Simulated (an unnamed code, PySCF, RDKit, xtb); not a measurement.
# Isomers of C6H10Cl+, a sample narrowed down, part 2 of 3

Which of a sample of isomers of C6H10Cl+ (charge +1) is the most stable in the gas at 298.15 K, and what are its properties? The sample is small against all isomers, and the most stable one of this formula need not be in it.

xtb, the unnamed code and PySCF; isolated molecules. The steps go on from the part before.

### 7 Harmonic analysis of the finalists

The lowest few in one piece go on as finalists (c623a drops out). In this search the thermal terms come from GFN2-xTB at its own nearest minimum. The first, c748a:

Input file start.xyz:

```xyz
17
c748a
C      0.117099    -0.145173     1.600147
C      0.235760    -0.144104     0.147856
C      0.757436     0.960634    -0.652624
C      0.987253     0.399050    -2.065412
C     -0.075245    -0.702534    -2.164976
C     -0.121078    -1.265926    -0.732854
Cl    -1.693532     0.000507    -2.553648
H     -0.689463    -0.794118     1.970293
H      0.072611     0.867760     2.026434
H      1.072332    -0.587962     1.965816
H      1.539067     1.568902    -0.170447
H     -0.151298     1.618851    -0.672525
H      1.993030    -0.048246    -2.132750
H      0.897211     1.154660    -2.854764
H      0.135230    -1.463845    -2.923937
H      0.739160    -1.966807    -0.592415
H     -1.018320    -1.830536    -0.436103
```

Run with:

```bash
$ xtb start.xyz --gfn 2 --ohess tight --chrg 1
```

Output, shortened:

```text
[...]
         ::                     SUMMARY                     ::
         :::::::::::::::::::::::::::::::::::::::::::::::::::::
         :: total energy             -22.041492892109 Eh    ::
         :: gradient norm              0.000184847343 Eh/a0 ::
         :: HOMO-LUMO gap              1.093762865131 eV    ::
         ::.................................................::
         :: SCC energy               -22.317517246081 Eh    ::
         :: -> isotropic ES            0.101780102657 Eh    ::
         :: -> anisotropic ES         -0.021348228640 Eh    ::
         :: -> anisotropic XC          0.011317025981 Eh    ::
         :: -> dispersion             -0.010609693777 Eh    ::
         :: repulsion energy           0.276024353972 Eh    ::
         :: add. restraining           0.000000000000 Eh    ::
         :: total charge               1.000000000102 e     ::
         :::::::::::::::::::::::::::::::::::::::::::::::::::::
[...]
          | TOTAL ENERGY              -22.041492892249 Eh   |
          | TOTAL ENTHALPY            -21.892565174995 Eh   |
          | TOTAL FREE ENERGY         -21.934082020498 Eh   |
          | GRADIENT NORM               0.000186304554 Eh/α |
[...]
```

### 8 Thermal terms of the finalists

As xtb prints them, at 298.15 K, with its own treatment of low modes:

```
label               SMILES     spin  lowest mode (cm⁻¹)  zero-point (kcal/mol)  G − E (kcal/mol)
c748a  C[C+]1CC[C@H](Cl)C1  singlet                  36                   87.9              67.4
c543a   C/C=C(\Cl)[C+](C)C  singlet                  29                   86.3              64.5
c210b     C[C+](C)/C=C/CCl  singlet                 57i                   86.2              65.0
c366a        ClC[C+]1CCCC1  singlet                  58                   89.8              69.5
c161c       C=C[C+](C)CCCl  singlet                  58                   87.4              66.5
```

c210b keeps an imaginary mode, so the thermal terms were not taken at a true minimum.

### 9 Last filter: a higher level

Each finalist gets a single point at CCSD(T)/def2-SVP + MP2/def2-TZVPP - MP2/def2-SVP.

c748a, CCSD(T)/def2-SVP:

Input file input.yaml:

```yaml
crystal:
  periodic: [false, false, false]
  atoms:
    - symbol: C
      position_ang: [0.117099, -0.145173, 1.600147]
    - symbol: C
      position_ang: [0.235760, -0.144104, 0.147856]
    - symbol: C
      position_ang: [0.757436, 0.960634, -0.652624]
    - symbol: C
      position_ang: [0.987253, 0.399050, -2.065412]
    - symbol: C
      position_ang: [-0.075245, -0.702534, -2.164976]
    - symbol: C
      position_ang: [-0.121078, -1.265926, -0.732854]
    - symbol: Cl
      position_ang: [-1.693532, 0.000507, -2.553648]
    - symbol: H
      position_ang: [-0.689463, -0.794118, 1.970293]
    - symbol: H
      position_ang: [0.072611, 0.867760, 2.026434]
    - symbol: H
      position_ang: [1.072332, -0.587962, 1.965816]
    - symbol: H
      position_ang: [1.539067, 1.568902, -0.170447]
    - symbol: H
      position_ang: [-0.151298, 1.618851, -0.672525]
    - symbol: H
      position_ang: [1.993030, -0.048246, -2.132750]
    - symbol: H
      position_ang: [0.897211, 1.154660, -2.854764]
    - symbol: H
      position_ang: [0.135230, -1.463845, -2.923937]
    - symbol: H
      position_ang: [0.739160, -1.966807, -0.592415]
    - symbol: H
      position_ang: [-1.018320, -1.830536, -0.436103]
basis:
  gaussian:
    orbitals: def2-SVP
total_charge: 1
correlation:
  method: ccsd_t
  frozen_orbitals: {C: 1, H: 0, Cl: 5}
```

Run with:

```bash
$ dft run input.yaml --threads 4 --pin off --max-ram 7830MiB --events-out events.jsonl --progress --plain --runs-dir runs
```

Output, shortened:

```text
Warning: RAYON_NUM_THREADS=4 ignored (pool sized by the plan → 4); use --threads N
Functional definition: HF
  name "HF"
[...]
1557 factors; integrals over basis functions are off by at most 1.4e-3 eV
[...]
mean field -18828.85194376 eV, -691.9475462789 hartree, gradient 1.9e-6 eV, S^2 0.000000; 0 other end points of the search recorded, 0 dependent functions left out
11 core orbitals not correlated: weight in the atoms' cores, before any rotation towards them, 1.000 or more for the frozen orbitals, at most 0.000 for the correlated occupied ones
reference -18828.85194376 eV, -691.9475462789 hartree; 20, 20 occupied and 121, 121 virtual orbitals, 1557 factors
second order -25.61567434 eV of doubles, -0.00000000 eV of singles
cycle   1  -26.93432454 eV  change    -1.3e0 eV  update   1.1e-1
[...]
cycle  11  -27.74588495 eV  change   -7.5e-6 eV  update   1.9e-5
perturbative correction -0.92488614 eV, -0.0339889388 hartree
Total energy: -18857.52271485 eV, -693.0011776827 hartree
```

Run time: 38 s. Hardware: 4 threads of Arm Neoverse V2, shared host; peak memory 1.4 GiB.

### 10 c748a at MP2/def2-TZVPP

Input file input.yaml:

```yaml
crystal:
  periodic: [false, false, false]
  atoms:
    - {symbol: C, position_ang: [0.117099, -0.145173, 1.600147]}
    - {symbol: C, position_ang: [0.235760, -0.144104, 0.147856]}
    - {symbol: C, position_ang: [0.757436, 0.960634, -0.652624]}
    - {symbol: C, position_ang: [0.987253, 0.399050, -2.065412]}
    - {symbol: C, position_ang: [-0.075245, -0.702534, -2.164976]}
    - {symbol: C, position_ang: [-0.121078, -1.265926, -0.732854]}
    - {symbol: Cl, position_ang: [-1.693532, 0.000507, -2.553648]}
    - {symbol: H, position_ang: [-0.689463, -0.794118, 1.970293]}
    - {symbol: H, position_ang: [0.072611, 0.867760, 2.026434]}
    - {symbol: H, position_ang: [1.072332, -0.587962, 1.965816]}
    - {symbol: H, position_ang: [1.539067, 1.568902, -0.170447]}
    - {symbol: H, position_ang: [-0.151298, 1.618851, -0.672525]}
    - {symbol: H, position_ang: [1.993030, -0.048246, -2.132750]}
    - {symbol: H, position_ang: [0.897211, 1.154660, -2.854764]}
    - {symbol: H, position_ang: [0.135230, -1.463845, -2.923937]}
    - {symbol: H, position_ang: [0.739160, -1.966807, -0.592415]}
    - {symbol: H, position_ang: [-1.018320, -1.830536, -0.436103]}
basis:
  gaussian: {orbitals: def2-TZVPP}
total_charge: 1
correlation: {method: mp2, frozen_orbitals: {C: 1, H: 0, Cl: 5}}
```

Run with:

```bash
$ dft run input.yaml --threads 4 --pin off --max-ram 7830MiB --events-out events.jsonl --progress --plain --runs-dir runs
```

Output, shortened:

```text
Warning: RAYON_NUM_THREADS=4 ignored (pool sized by the plan → 4); use --threads N
[... 2 set-up lines as earlier in the session ...]
[...]
2162 factors; integrals over basis functions are off by at most 1.2e-3 eV
[...]
mean field -18840.08742541 eV, -692.3604426137 hartree, gradient 1.4e-6 eV, S^2 0.000000; 0 other end points of the search recorded, 0 dependent functions left out
11 core orbitals not correlated: weight in the atoms' cores, before any rotation towards them, 1.000 or more for the frozen orbitals, at most 0.000 for the correlated occupied ones
reference -18840.08742541 eV, -692.3604426137 hartree; 20, 20 occupied and 337, 337 virtual orbitals, 2162 factors
second order -31.78383807 eV of doubles, -0.00000000 eV of singles
Total energy: -18871.87126348 eV, -693.5284771190 hartree
```

Wall time 11 s (4 threads of Arm Neoverse V2, shared host); peak memory 1.5 GiB.

### 11 c543a at CCSD(T)/def2-SVP

Input file input.yaml:

```yaml
crystal:
  periodic: [false, false, false]
  atoms:
    - {symbol: C, position_ang: [-3.030393, -0.973948, 0.321072]}
    - {symbol: C, position_ang: [-2.031404, -0.247964, -0.466360]}
    - {symbol: C, position_ang: [-0.655832, -0.339596, -0.357245]}
    - {symbol: C, position_ang: [0.228290, 0.413775, -1.173977]}
    - {symbol: C, position_ang: [-0.219306, 1.363165, -2.218036]}
    - {symbol: C, position_ang: [1.686416, 0.262451, -0.995260]}
    - {symbol: Cl, position_ang: [0.033279, -1.416925, 0.824601]}
    - {symbol: H, position_ang: [-3.714452, -0.242198, 0.793871]}
    - {symbol: H, position_ang: [-3.683683, -1.541719, -0.370983]}
    - {symbol: H, position_ang: [-2.604201, -1.643086, 1.075762]}
    - {symbol: H, position_ang: [-2.419671, 0.439718, -1.222582]}
    - {symbol: H, position_ang: [-1.298823, 1.474500, -2.351333]}
    - {symbol: H, position_ang: [0.237229, 1.059112, -3.178314]}
    - {symbol: H, position_ang: [0.224894, 2.351721, -1.997992]}
    - {symbol: H, position_ang: [1.965699, -0.800032, -1.127073]}
    - {symbol: H, position_ang: [1.954922, 0.480279, 0.055613]}
    - {symbol: H, position_ang: [2.268398, 0.894708, -1.675391]}
basis:
  gaussian:
    orbitals: def2-SVP
correlation:
  method: ccsd_t
  frozen_orbitals: {C: 1, H: 0, Cl: 5}
total_charge: 1
```

Run with:

```bash
$ dft run input.yaml --threads 4 --pin off --max-ram 7830MiB --events-out events.jsonl --progress --plain --runs-dir runs
```

Output, shortened:

```text
Warning: RAYON_NUM_THREADS=4 ignored (pool sized by the plan → 4); use --threads N
[... 2 set-up lines as earlier in the session ...]
[...]
1562 factors; integrals over basis functions are off by at most 1.4e-3 eV
[...]
mean field -18828.60777738 eV, -691.9385733300 hartree, gradient 2.4e-6 eV, S^2 0.000000; 0 other end points of the search recorded, 0 dependent functions left out
11 core orbitals not correlated: weight in the atoms' cores, before any rotation towards them, 1.000 or more for the frozen orbitals, at most 0.000 for the correlated occupied ones
reference -18828.60777738 eV, -691.9385733300 hartree; 20, 20 occupied and 121, 121 virtual orbitals, 1562 factors
second order -25.63499023 eV of doubles, -0.00000000 eV of singles
cycle   1  -26.84279476 eV  change    -1.2e0 eV  update   1.3e-1
[...]
cycle   9  -27.72255340 eV  change   -2.8e-5 eV  update   4.1e-5
perturbative correction -1.00486317 eV, -0.0369280403 hartree
Total energy: -18857.33519395 eV, -692.9942864167 hartree
```

Wall time 35 s (4 threads of Arm Neoverse V2, shared host); peak memory 1.4 GiB.

For c161c the log finds that unrestricted Hartree-Fock orbitals lie lower, a sign to watch the closed-shell reference there.

### 12 The ranking

Energies in kcal/mol from c748a; G adds the thermal terms to the CCSD(T)/def2-SVP + MP2/def2-TZVPP - MP2/def2-SVP energy. The columns left of the relaxed level are at the tight-binding geometries.

```
label               SMILES     spin  GFN2-xTB  HF/STO-3G  r2SCAN-D4/def2-SVP  B3LYP-D3(BJ)/def2-SVP  HF/def2-SVP  MP2/def2-SVP  CCSD(T)/def2-SVP + MP2/def2-TZVPP - MP2/def2-SVP     G  share at equilibrium     T1
c748a  C[C+]1CC[C@H](Cl)C1  singlet       0.0        0.0                 0.0                    0.0          0.0           0.0                                               0.0   0.0                94.8 %  0.012
c543a   C/C=C(\Cl)[C+](C)C  singlet      12.0       28.0                 2.4                    0.7          5.6           5.2                                               4.6   1.7                 5.2 %  0.014
c210b     C[C+](C)/C=C/CCl  singlet      18.3       28.3                 6.7                    4.2          4.6           8.8                                               7.4   5.1               < 0.1 %  0.013
c366a        ClC[C+]1CCCC1  singlet       5.7        8.7                10.2                    7.3          8.4           7.9                                               6.1   8.2               < 0.1 %  0.013
c161c       C=C[C+](C)CCCl  singlet      26.4       37.9                15.8                   11.3         11.9          15.4                                              13.3  12.4               < 0.1 %  0.014
```

Lowest found: c748a, `C[C+]1CC[C@H](Cl)C1`, a singlet. Some bond lengths: C1–C2 1.457 Å, C2–C3 1.461 Å, C3–C4 1.538 Å, C4–C5 1.534 Å, C2–C6 1.470 Å, C5–C6 1.540 Å, C5–Cl7 1.807 Å, C1–H8 1.099 Å, C1–H9 1.100 Å, C1–H10 1.115 Å, C3–H11 1.102 Å, C3–H12 1.122 Å, C4–H13 1.103 Å, C4–H14 1.096 Å, C5–H15 1.095 Å, C6–H16 1.118 Å. Some angles: C1–C2–C3 125.2°, C1–C2–C6 125.2°, C3–C2–C6 109.6°, C2–C3–C4 106.3°, C3–C4–C5 102.6°, C4–C5–C6 102.9°, C4–C5–Cl7 110.8°, C6–C5–Cl7 108.4°, C2–C6–C5 105.7°, C2–C1–H8 113.3°.

```xyz
17

C     0.1171   -0.1452    1.6001
C     0.2358   -0.1441    0.1479
C     0.7574    0.9606   -0.6526
C     0.9873    0.3991   -2.0654
C    -0.0752   -0.7025   -2.1650
C    -0.1211   -1.2659   -0.7329
Cl   -1.6935    0.0005   -2.5536
H    -0.6895   -0.7941    1.9703
H     0.0726    0.8678    2.0264
H     1.0723   -0.5880    1.9658
H     1.5391    1.5689   -0.1704
H    -0.1513    1.6189   -0.6725
H     1.9930   -0.0482   -2.1328
H     0.8972    1.1547   -2.8548
H     0.1352   -1.4638   -2.9239
H     0.7392   -1.9668   -0.5924
H    -1.0183   -1.8305   -0.4361
```

### 13 Density, orbitals and dipole (PBE0/def2-SVPD)

Input file input.yaml:

```yaml
crystal:
  periodic: [false, false, false]
  atoms:
    - {symbol: C, position_ang: [0.117099, -0.145173, 1.600147]}
    - {symbol: C, position_ang: [0.235760, -0.144104, 0.147856]}
    - {symbol: C, position_ang: [0.757436, 0.960634, -0.652624]}
    - {symbol: C, position_ang: [0.987253, 0.399050, -2.065412]}
    - {symbol: C, position_ang: [-0.075245, -0.702534, -2.164976]}
    - {symbol: C, position_ang: [-0.121078, -1.265926, -0.732854]}
    - {symbol: Cl, position_ang: [-1.693532, 0.000507, -2.553648]}
    - {symbol: H, position_ang: [-0.689463, -0.794118, 1.970293]}
    - {symbol: H, position_ang: [0.072611, 0.867760, 2.026434]}
    - {symbol: H, position_ang: [1.072332, -0.587962, 1.965816]}
    - {symbol: H, position_ang: [1.539067, 1.568902, -0.170447]}
    - {symbol: H, position_ang: [-0.151298, 1.618851, -0.672525]}
    - {symbol: H, position_ang: [1.993030, -0.048246, -2.132750]}
    - {symbol: H, position_ang: [0.897211, 1.154660, -2.854764]}
    - {symbol: H, position_ang: [0.135230, -1.463845, -2.923937]}
    - {symbol: H, position_ang: [0.739160, -1.966807, -0.592415]}
    - {symbol: H, position_ang: [-1.018320, -1.830536, -0.436103]}
basis:
  gaussian:
    orbitals: def2-SVPD
total_charge: 1
hamiltonian:
  xc: {name: PBE0}
output: {forces: true, orbitals: {seedname: orbitals}}
```

Run with:

```bash
$ dft run input.yaml --threads 4 --pin off --max-ram 7830MiB --events-out events.jsonl --progress --plain --runs-dir runs
```

Output, shortened:

```text
Warning: RAYON_NUM_THREADS=4 ignored (pool sized by the plan → 4); use --threads N
Functional definition: PBE0
  name "PBE0"
[...]
1940 factors; their error is unknown
[...]
mean field -18880.36380945 eV, -693.8405724269 hartree, gradient 4.2e-5 eV, S^2 0.000000; 0 other end points of the search recorded, 0 dependent functions left out
[...]
reference -18880.36385098 eV, -693.8405739533 hartree; 31, 31 occupied and 196, 196 virtual orbitals, 1940 factors
[...]
Atom 12 at     1.993030    -0.048246    -2.132750 Å, force    -0.057530     0.011219    -0.003662 eV/Å
Atom 13 at     0.897211     1.154660    -2.854764 Å, force     0.000559    -0.035957     0.050176 eV/Å
Atom 14 at     0.135230    -1.463845    -2.923937 Å, force    -0.023704     0.028706     0.013048 eV/Å
Atom 15 at     0.739160    -1.966807    -0.592415 Å, force    -0.025847     0.033293    -0.011920 eV/Å
Atom 16 at    -1.018320    -1.830536    -0.436103 Å, force     0.058167     0.033276    -0.000341 eV/Å
Dipole moment:     0.793622    -0.137678     1.067383 e Å
```

It took 7.2 s on 4 threads of Arm Neoverse V2, shared host; peak memory 0.82 GiB.

[end of part 2 of 3]
